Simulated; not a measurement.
# LuBi (CsCl type): from bands to localised orbitals, part 2 of 3

Aim: build maximally localised Wannier functions for LuBi (CsCl type) from several sets of trial orbitals, and check spreads and centres, and how well the models interpolate the bands. The runs, in order: PBE, anion s p, 4×4×4; PBE, anion s p, 6×6×6; PBE, anion p, 4×4×4; PBE, metal d and anion p, 4×4×4; PBE, metal d, 4×4×4; r2SCAN, anion s p, 4×4×4; r2SCAN, anion p, 4×4×4; r2SCAN, metal d, 4×4×4 (level, trial orbitals, Wannier mesh).

Plane waves, PAW; no spin-orbit coupling unless a run is so named.

**6. PBE, metal d, 4×4×4**

Input file input.yaml:

```yaml
crystal:
  lattice:
    - [3.8194134319, 0.0, 0.0]
    - [0.0, 3.8194134319, 0.0]
    - [0.0, 0.0, 3.8194134319]
  atoms:
    - { symbol: Lu, position: [0.0, 0.0, 0.0] }
    - { symbol: Bi, position: [0.5, 0.5, 0.5] }
kpoints:
  mp_grid: { grid: [6, 6, 6] }
  band_path:
    path:
      - [[0.0, 0.0, 0.0], [-1.866090876872e-51, 0.5, 8.404126177719e-36], [0.5, 0.5, 8.404126177719e-36], [0.0, 0.0, 0.0], [0.5, 0.5, 0.5], [-1.866090876872e-51, 0.5, 8.404126177719e-36]]
      - [[0.5, 0.5, 0.5], [0.5, 0.5, 8.404126177719e-36]]
    npoints: 10
hamiltonian:
  xc: pbe
scf:
  occupations: { method: fermi_dirac, width: 0.02 }
  n_extra_bands: 6
output:
  forces: false
  stress: false
  eigenvalues: true
  wannier:
    kmesh: [4, 4, 4]
    projections: [{ species: Lu, l: d, shell: 5 }]
    minimise: true
    write_hr: true
    conv_tol: 1.0e-08
    max_iter: 3000
```

Command:

```console
dft run input.yaml --threads 4 --pin off --max-ram 3686MiB --backend cpu --events-out ev --progress --plain --runs-dir out
```

Log:

```text
Warning: RAYON_NUM_THREADS=4 ignored (pool sized by the plan → 4); use --threads N
Lu: projections on atomic orbitals take those of the free atom [Kr 4d10] 4f14 5s2 5p6 5d1 6s2, of charge +0.00 (hamiltonian.pseudopotentials.projection_atoms); the dataset's partial waves leave at most 5.1e-5 of an orbital's norm unspanned inside its sphere
scf.n_extra_bands = 6 over 20 filled bands (N_el = 40.0): the run solves 26 bands
Engine: dft, aarch64-unknown-linux-gnu
Pseudopotentials: kind: paw
Pseudopotential: Lu, paw, valence charge 25, recommended cutoff 420 eV (normal), Lu.paw
Pseudopotential: Bi, paw, valence charge 15, recommended cutoff 420 eV (normal), Bi.paw
Functional definition: PBE
  parameter kappa = 0.804
  parameter beta = 0.06672455060314922
  exchange = pbe_x(kappa = kappa, mu = beta*pi^2/3)
  correlation = pbe_c(beta = beta)
Crystal: 2 atoms, lattice volume = 55.717 Å³
Basis set: ecut = 420 eV, 1045 PW (Γ)
Bands: 26, of which v1, the nominal top of the filled ones, is band 20 counted from 1 (19 counted from 0)
Symmetry: 48 space group operations
Space group: Pm-3m (ITA 221), of the structure as read, at distance tolerance 3.8e-5 Å
k-points: 20 of 216
Non-local potential: Lu, projectors of the file, l = 0: 3, l = 1: 2, l = 2: 2, l = 3: 3
Non-local potential: Bi, projectors of the file, l = 0: 2, l = 1: 2, l = 2: 2, l = 3: 2
PAW form: soft (Blöchl's): semilocal exchange-correlation on the pseudo side does not see the compensation charge
PAW one-centre angular grid: Lu, 590 points (default); XC on 64 Gauss nodes
PAW one-centre angular grid: Bi, 590 points (default); XC on 64 Gauss nodes
Initial density: superposition of atomic densities (neutral atoms: chi_scale 0, normalization atom), corrected by the library's trained network
Initial wavefunctions: pseudopotential atomic-orbital guess
Functional: x = pbe(κ = 0.804, μ = 0.2195149727645171), c = pbe(β = 0.06672455060314922)
SCF iter   1: F=—  HF=-27129.841610 eV  |F-HF|=—  |Δ(HF+E_count)|=         —  Δρ=4.46e-3  dr2=1.99e-2  ethr=1.77e-3  ⟨swp⟩=5.6  Hψ=2504  notcnv=0
preconditioner: auto → Kerker (q_TF=auto, 2.582 Å⁻¹)  [metal: Δε(μ)=0.010 eV  Ē_g=16.560 eV  σ=0.020 eV  W_gap=0.13  n_scr=18 (ndim 8)  ℏωp=30.7 eV  f_vac=0.000  D(μ)=4.93/eV (n_scr^D=56)]
SCF iter   2: F=—  HF=-27129.836319 eV  |F-HF|=—  |Δ(HF+E_count)|=   5.29e-3  Δρ=2.72e-3  dr2=6.93e-3  ethr=4.97e-5  ⟨swp⟩=3.0  Hψ=1236  notcnv=0  defer=21
SCF iter   3: F=—  HF=-27129.835623 eV  |F-HF|=—  |Δ(HF+E_count)|=   6.96e-4  Δρ=1.78e-3  dr2=1.79e-3  ethr=1.73e-5  ⟨swp⟩=3.0  Hψ=1071  notcnv=0  defer=22
SCF iter   4: F=—  HF=-27129.834946 eV  |F-HF|=—  |Δ(HF+E_count)|=   6.77e-4  Δρ=6.34e-4  dr2=2.30e-4  ethr=4.47e-6  ⟨swp⟩=2.0  Hψ=869  notcnv=0  defer=23
SCF iter   5: F=—  HF=-27129.834942 eV  |F-HF|=—  |Δ(HF+E_count)|=   4.16e-6  Δρ=1.64e-4  dr2=1.20e-5  ethr=5.74e-7  ⟨swp⟩=2.1  Hψ=893  notcnv=0  defer=23
SCF iter   6: F=—  HF=-27129.834964 eV  |F-HF|=—  |Δ(HF+E_count)|=   2.23e-5  Δρ=4.90e-5  dr2=1.03e-6  ethr=3.00e-8  ⟨swp⟩=2.2  Hψ=842  notcnv=0  defer=23
SCF iter   7: F=—  HF=-27129.834964 eV  |F-HF|=—  |Δ(HF+E_count)|=   8.93e-8  Δρ=7.25e-6  dr2=4.26e-8  ethr=2.50e-10  ⟨swp⟩=8.8  Hψ=3036  notcnv=0
SCF iter   8: F=—  HF=-27129.834964 eV  |F-HF|=—  |Δ(HF+E_count)|=   1.48e-7  Δρ=3.37e-6  dr2=8.61e-9  ethr=1.07e-10  ⟨swp⟩=4.5  Hψ=1697  notcnv=0
SCF iter   9: F=-27129.834964 eV  HF=-27129.834964 eV  |F-HF|=2.47e-8  |Δ(HF+E_count)|=   4.49e-8  Δρ=1.49e-6  dr2=1.47e-9  ethr=2.15e-11  ⟨swp⟩=4.2  Hψ=1758  notcnv=0
SCF 1 converged in 9 iterations: F = -27129.834964 eV  dr2 = 1.47e-9
NSCF: frozen V_eff on 62 k-points
NSCF: frozen V_eff on 13 k-points
the Wannier pass solved 13 of the 64 points of its mesh, and has the states at the others by symmetry: states obtained by the crystal's operations at points that were solved too leave a residual of 1.07e-12 eV (read by the count's bands and the next), within 4.17e-6 eV
NSCF: frozen V_eff on 13 k-points
the Wannier pass solved 13 of the 64 points of its mesh, and has the states at the others by symmetry: states obtained by the crystal's operations at points that were solved too leave a residual of 3.57e-13 eV (read by the count's bands and the next), within 4.17e-6 eV
NSCF: frozen V_eff on 13 k-points
the Wannier pass solved 13 of the 64 points of its mesh, and has the states at the others by symmetry: states obtained by the crystal's operations at points that were solved too leave a residual of 7.75e-13 eV (read by the count's bands and the next), within 4.17e-6 eV
SCF converged after 9 iterations
Free energy (F): -27129.834964 eV
Harris-Foulkes:  -27129.834964 eV  (|F-HF|=2.47e-8)
Internal energy: -27129.830770 eV  (E = F + TS)
E sigma→0 (E₀):  -27129.832867 eV
Entropy (-TS):   -0.004194 eV (-2.097 meV/atom)
Fermi energy:    14.189499 eV
--- Per-component energies (eV) ---
  E_band       = -51.469954
  E_kinetic    = 721.709404
  E_local      = -8226.716586  (includes V_loc(G=0)·N_el)
  E_nonlocal   = 1135.084719
  E_hartree    = 3327.104460
  E_xc         = -369.373000
  E_vxc        = -402.691558  (∫ρ·V_xc dr)
  E_paw        = -18037.662299  (= ΣΔE_a)
  E_vpaw       = 66.933158  (= ΣTr[D̂ρ^β])
  E_aug_tail   = -0.000402  (compensation charges beyond the density's cutoff)
  E_ewald      = -5679.977066
  E_smearing   = -0.004194  (= −TS)
  E_closure    = -0.000000  (closes the sum)
  Σ components = -27129.834964   (vs F -27129.834964, Δ=0.00e0)
--- Band table (eV; the first three rows and the last of 20) ---
  k-point 0: bands = ["-42.7471", "-13.3782", "-13.3782", "-13.3782", "-8.2379", "-8.2379", "-8.1964", "-8.1964", "-8.1964", "1.9901", "8.5044", "8.5044", "8.5044", "8.5073", "8.5073", "8.5073", "8.5213", "13.7626", "13.7626", "14.5657", "14.5657", "14.5657", "15.1717", "17.5988", "17.5988", "17.5988"]
  k-point 1: bands = ["-42.7465", "-13.4046", "-13.3770", "-13.3770", "-8.2371", "-8.2212", "-8.1988", "-8.1988", "-8.1958", "2.2339", "8.4966", "8.5050", "8.5074", "8.5074", "8.5115", "8.5115", "8.5208", "11.6779", "13.8841", "14.2776", "14.2776", "14.7555", "17.5208", "17.6136", "18.0815", "18.0815"]
  k-point 2: bands = ["-42.7453", "-13.4566", "-13.3745", "-13.3745", "-8.2353", "-8.2036", "-8.2036", "-8.1946", "-8.1876", "2.8324", "8.4820", "8.5005", "8.5107", "8.5107", "8.5198", "8.5235", "8.5235", "9.4162", "13.8121", "13.8121", "14.1617", "16.2713", "17.6438", "19.1947", "19.2797", "19.2797"]
  k-point 19: bands = ["-42.7402", "-13.4604", "-13.4604", "-13.4604", "-8.2186", "-8.2186", "-8.2186", "-8.1352", "-8.1352", "4.7009", "8.5062", "8.5062", "8.5062", "8.5259", "8.5259", "8.5259", "8.5653", "10.4165", "10.4165", "10.4165", "16.5943", "16.5943", "16.5943", "18.2299", "19.0867", "19.0867"]
Wannier search: line search 1 of at most 3000: gauge-dependent spread (as the search counts it) 1.2746944 Å², largest recent change 1.4e-2 Å² and fall left 2.4e-5 Å² against conv_tol 1.0e-8 Å², 0 stops escaped
```

It took 3.2 s on 4 threads of Arm Neoverse V1, shared host; peak memory 0.34 GiB.

wannier.win names the bands that the functions span: combinations of 11-26 (counted from 1; 20 are filled by count, though the bands overlap). Combinations are drawn from entangled bands, so such a model needn't follow any one band.

The head of wannier.spreads.toml:

```toml
omega_i_ang2 = 20.670808279142324
omega_d_ang2 = 0.000000000000000000000000022601606050203863
omega_od_ang2 = 1.2746486505376917
omega_total_ang2 = 21.945456929680017
least_projectability = 0.46009035931064707
b_vectors_match_mmn = true
n_iter = 8
converged = true
rejected_fitted_steps = 0
```

The functions (centres in Å, on-site energies from the highest level of the last filled band):

| n | x | y | z | spread (Å²) | on-site (eV) | nearest atoms | distance (Å) |
| --- | --- | --- | --- | --- | --- | --- | --- |
| 1 | 0.000 | 0.000 | 0.000 | 3.972 | -0.245 | Lu1 | 0.00 |
| 2 | 0.000 | 0.000 | 0.000 | 4.672 | 0.454 | Lu1 | 0.00 |
| 3 | 0.000 | 0.000 | 0.000 | 4.672 | 0.454 | Lu1 | 0.00 |
| 4 | 0.000 | 0.000 | 0.000 | 3.956 | -0.256 | Lu1 | 0.00 |
| 5 | 0.000 | 0.000 | 0.000 | 4.673 | 0.456 | Lu1 | 0.00 |

The largest hoppings ⟨m, 0|H|n, R⟩, one of each Hermitian pair (signs follow the phases of the functions):

| m | n | R | distance (Å) | t (eV) |
| --- | --- | --- | --- | --- |
| 4 | 4 | 1 1 0 | 5.40 | 0.553 |
| 4 | 4 | 1 -1 0 | 5.40 | 0.553 |
| 4 | 4 | 0 0 1 | 3.82 | -0.542 |
| 3 | 3 | 0 1 0 | 3.82 | 0.539 |
| 2 | 2 | 1 0 0 | 3.82 | 0.539 |
| 2 | 2 | 0 0 1 | 3.82 | 0.539 |
| 3 | 3 | 0 0 1 | 3.82 | 0.539 |
| 5 | 5 | 1 0 0 | 3.82 | 0.539 |
| 5 | 5 | 0 1 0 | 3.82 | 0.539 |
| 1 | 1 | 0 1 0 | 3.82 | -0.499 |
| 1 | 1 | 1 0 0 | 3.82 | -0.499 |
| 3 | 3 | 1 0 0 | 3.82 | 0.454 |
| 2 | 2 | 0 1 0 | 3.82 | 0.454 |
| 5 | 5 | 0 0 1 | 3.82 | 0.453 |

Interpolated bands at the corners of the path, eV from the highest level of the last filled band:

| point | e1 | e2 | e3 | e4 | e5 |
| --- | --- | --- | --- | --- | --- |
| Γ | -0.80 | -0.80 | 3.03 | 3.03 | 3.03 |
| X | -5.76 | -0.95 | -0.95 | -0.24 | 3.09 |
| M | -1.68 | 1.60 | 1.60 | 2.11 | 4.39 |
| Γ | -0.80 | -0.80 | 3.03 | 3.03 | 3.03 |
| R | -4.15 | -4.15 | -4.15 | 4.52 | 4.52 |
| X | -5.76 | -0.95 | -0.95 | -0.24 | 3.09 |
| R | -4.15 | -4.15 | -4.15 | 4.52 | 4.52 |
| M | -1.68 | 1.60 | 1.60 | 2.11 | 4.39 |

Along the path each interpolated band stays within 1.53, 1.43, 1.36, 1.47, 1.46 eV of the nearest computed level, from the lowest band up.

Misses of an eV or more mean that the model does not follow those bands.

**7. r2SCAN, anion s p, 4×4×4**

Edit input.yaml of step 6 so:

```diff
@@ -16,3 +16,3 @@
 hamiltonian:
-  xc: pbe
+  xc: r2scan
 scf:
@@ -26,3 +26,3 @@
     kmesh: [4, 4, 4]
-    projections: [{ species: Lu, l: d, shell: 5 }]
+    projections: [{ species: Bi, l: s, shell: 6 }, { species: Bi, l: p, shell: 6 }]
     minimise: true
```

Command:

```console
dft run input.yaml --threads 4 --pin off --max-ram 3686MiB --backend cpu --events-out ev --progress --plain --runs-dir out
```

Log (excerpt; [...] marks lines left out):

```text
Warning: RAYON_NUM_THREADS=4 ignored (pool sized by the plan → 4); use --threads N
Lu: projections on atomic orbitals take those of the free atom [Kr 4d10] 4f14 5s2 5p6 5d1 6s2, of charge +0.00 (hamiltonian.pseudopotentials.projection_atoms); the dataset's partial waves leave at most 5.1e-5 of an orbital's norm unspanned inside its sphere
scf.n_extra_bands = 6 over 20 filled bands (N_el = 40.0): the run solves 26 bands
[...]
[... 1 set-up line as earlier in the session ...]
[...]
SCF converged after 8 iterations
Free energy (F): -27155.771148 eV
[...]
E sigma→0 (E₀):  -27155.769722 eV
Entropy (-TS):   -0.002853 eV (-1.427 meV/atom)
Fermi energy:    14.231897 eV
[...]
--- Band table (eV; the first three rows and the last of 20) ---
[... band rows left out ...]
[...]
Wannier search: line search 1 of at most 3000: gauge-dependent spread (as the search counts it) 2.9509969 Å², largest recent change 1.5e-1 Å² and fall left 1.2e-4 Å² against conv_tol 1.0e-8 Å², 0 stops escaped
```

It took 4 s on 4 threads of Arm Neoverse V1, shared host; peak memory 0.45 GiB.

wannier.win names the bands that the functions span: 10, combinations of 11-23 (counted from 1; 20 are filled by count, though the bands overlap). Combinations are drawn from entangled bands, so such a model needn't follow any one band.

The head of wannier.spreads.toml:

```toml
omega_i_ang2 = 10.855471417288165
omega_d_ang2 = 0.0009870310276424454
omega_od_ang2 = 1.8480857621113076
omega_total_ang2 = 12.704544210427114
least_projectability = 0.6585791718352899
b_vectors_match_mmn = true
n_iter = 39
converged = true
rejected_fitted_steps = 0
```

The functions (centres in Å, on-site energies from the highest level of the last filled band):

| n | x | y | z | spread (Å²) | on-site (eV) | nearest atoms | distance (Å) |
| --- | --- | --- | --- | --- | --- | --- | --- |
| 1 | 1.502 | 1.502 | 1.501 | 2.995 | -5.532 | Bi2 | 0.71 |
| 2 | 1.804 | 1.804 | 2.559 | 3.236 | -4.754 | Bi2 | 0.67 |
| 3 | 2.559 | 1.804 | 1.804 | 3.236 | -4.754 | Bi2 | 0.67 |
| 4 | 1.804 | 2.559 | 1.804 | 3.236 | -4.753 | Bi2 | 0.67 |

Along the path each interpolated band stays within 0.06, 0.64, 0.67, 0.71 eV of the nearest computed level, from the lowest band up.

**8. r2SCAN, anion p, 4×4×4**

Edit input.yaml of step 7 so:

```diff
@@ -26,3 +26,3 @@
     kmesh: [4, 4, 4]
-    projections: [{ species: Bi, l: s, shell: 6 }, { species: Bi, l: p, shell: 6 }]
+    projections: [{ species: Bi, l: p, shell: 6 }]
     minimise: true
```

Command:

```console
dft run input.yaml --threads 4 --pin off --max-ram 3686MiB --backend cpu --events-out ev --progress --plain --runs-dir out
```

Log (excerpt; [...] marks lines left out):

```text
Warning: RAYON_NUM_THREADS=4 ignored (pool sized by the plan → 4); use --threads N
Lu: projections on atomic orbitals take those of the free atom [Kr 4d10] 4f14 5s2 5p6 5d1 6s2, of charge +0.00 (hamiltonian.pseudopotentials.projection_atoms); the dataset's partial waves leave at most 5.1e-5 of an orbital's norm unspanned inside its sphere
scf.n_extra_bands = 6 over 20 filled bands (N_el = 40.0): the run solves 26 bands
[...]
[... 1 set-up line as earlier in the session ...]
[...]
SCF converged after 8 iterations
Free energy (F): -27155.771148 eV
[...]
E sigma→0 (E₀):  -27155.769722 eV
Entropy (-TS):   -0.002853 eV (-1.427 meV/atom)
Fermi energy:    14.231897 eV
[...]
--- Band table (eV; the first three rows and the last of 20) ---
[... band rows left out ...]
[...]
Wannier search: line search 1 of at most 3000: gauge-dependent spread (as the search counts it) 0.0766448 Å², largest recent change 6.9e-17 Å² and fall left 2.3e-21 Å² against conv_tol 1.0e-8 Å², 0 stops escaped
```

It took 4 s on 4 threads of Arm Neoverse V1, shared host; peak memory 0.45 GiB.

wannier.win names the bands that the functions span: combinations of 11-23 (counted from 1; 20 are filled by count, though the bands overlap). Combinations are drawn from entangled bands, so such a model needn't follow any one band.

The head of wannier.spreads.toml:

```toml
omega_i_ang2 = 12.311875848328906
omega_d_ang2 = 0.0000000000000000000000008843268042104902
omega_od_ang2 = 0.0766447904586335
omega_total_ang2 = 12.38852063878754
least_projectability = 0.6585791717281105
b_vectors_match_mmn = true
n_iter = 5
converged = true
rejected_fitted_steps = 0
```

The functions (centres in Å, on-site energies from the highest level of the last filled band):

| n | x | y | z | spread (Å²) | on-site (eV) | nearest atoms | distance (Å) |
| --- | --- | --- | --- | --- | --- | --- | --- |
| 1 | 1.910 | 1.910 | 1.910 | 4.130 | -2.757 | Bi2 | 0.00 |
| 2 | 1.910 | 1.910 | 1.910 | 4.130 | -2.757 | Bi2 | 0.00 |
| 3 | 1.910 | 1.910 | 1.910 | 4.130 | -2.757 | Bi2 | 0.00 |

Along the path each interpolated band stays within 0.63, 0.69, 0.70 eV of the nearest computed level, from the lowest band up.

[end of part 2 of 3]
